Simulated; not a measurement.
# TaHO (singlet): trial inputs and their diagnosis at distance Ta1–O2 = 2.868 Å

2 inputs are run for TaHO (singlet) as typed; the log has to tell whether the result can be used and what must change.

Method: the settings change from run to run; program: unnamed code, Gaussian basis.

**1. The system**

The geometry derives from a PBE0/def2-TZVP stationary point (not a proven minimum). One bond is set to the value named and the two fragments are kept rigid. No spin-orbit coupling is included. Elements past krypton take def2 core potentials. 

3 atoms, charge 0, spin multiplicity 1.

Atoms are counted from 1 here; the program's logs count them from 0.

Bond lengths: Ta1–O2 2.868 Å, O2–H3 0.954 Å. Angles: Ta1–O2–H3 180.0°.

**2. Try 1**

Input file in.yaml:

```yaml
crystal:
  periodic: [false, false, false]
  atoms:
    - {symbol: Ta, position_ang: [0.000000, 0.000000, 2.229867]}
    - {symbol: O, position_ang: [0.000000, 0.000000, -0.638133]}
    - {symbol: H, position_ang: [0.000000, 0.000000, -1.591733]}
basis:
  gaussian: {orbitals: def2-SVP, fitting: {mean_field: def2-universal-jkfit}}
magnetization: {spin_polarized: true, initial_magnetization: 1}
correlation: {method: ccsd, electrons: outside_noble_gas}
accuracy: high
```

Launch:

```sh
dft run in.yaml --threads 1 --pin off --events-out ev --progress --plain --max-ram 2393MiB
```

Standard output:

```text
Error: a molecule whose nuclei and cores have a total charge of 22 cannot have a net charge of 0 together with 1 unpaired electrons
```

It took 0.03 s on 1 thread of Intel Xeon 6975P-C, shared host.

**Diagnosis.** The run was refused. The number of unpaired electrons doesn't fit the electron count. To mend it, make charge and initial_magnetization agree.

**3. Try 2**

Input file in.yaml:

```yaml
crystal:
  periodic: [false, false, false]
  atoms:
    - {symbol: Ta, position_ang: [0.000000, 0.000000, 2.229867]}
    - {symbol: O, position_ang: [0.000000, 0.000000, -0.638133]}
    - {symbol: H, position_ang: [0.000000, 0.000000, -1.591733]}
basis:
  gaussian: {orbitals: def2-SVP}
magnetization: {spin_polarized: false}
correlation: {method: sc_nevpt2, electrons: all}
output: {forces: true}
```

Launched as before.

Standard output:

```text
Error: this correlation method needs an active space: name one as the reference
```

Run time: 0.03 s. Hardware: 1 thread of Intel Xeon 6975P-C, shared host.

Diagnosis: The run was refused. This method needs an active space and has none. Cure: add an active_space block.

**4. How the runs ended**

| try | level | ended | cause | time |
| --- | --- | --- | --- | --- |
| 1 | CCSD on UHF/def2-SVP | refused | the number of unpaired electrons doesn't fit the electron count | 0.03 s |
| 2 | 'sc_nevpt2'/def2-SVP | refused | this method needs an active space and has none | 0.03 s |

2 refused.
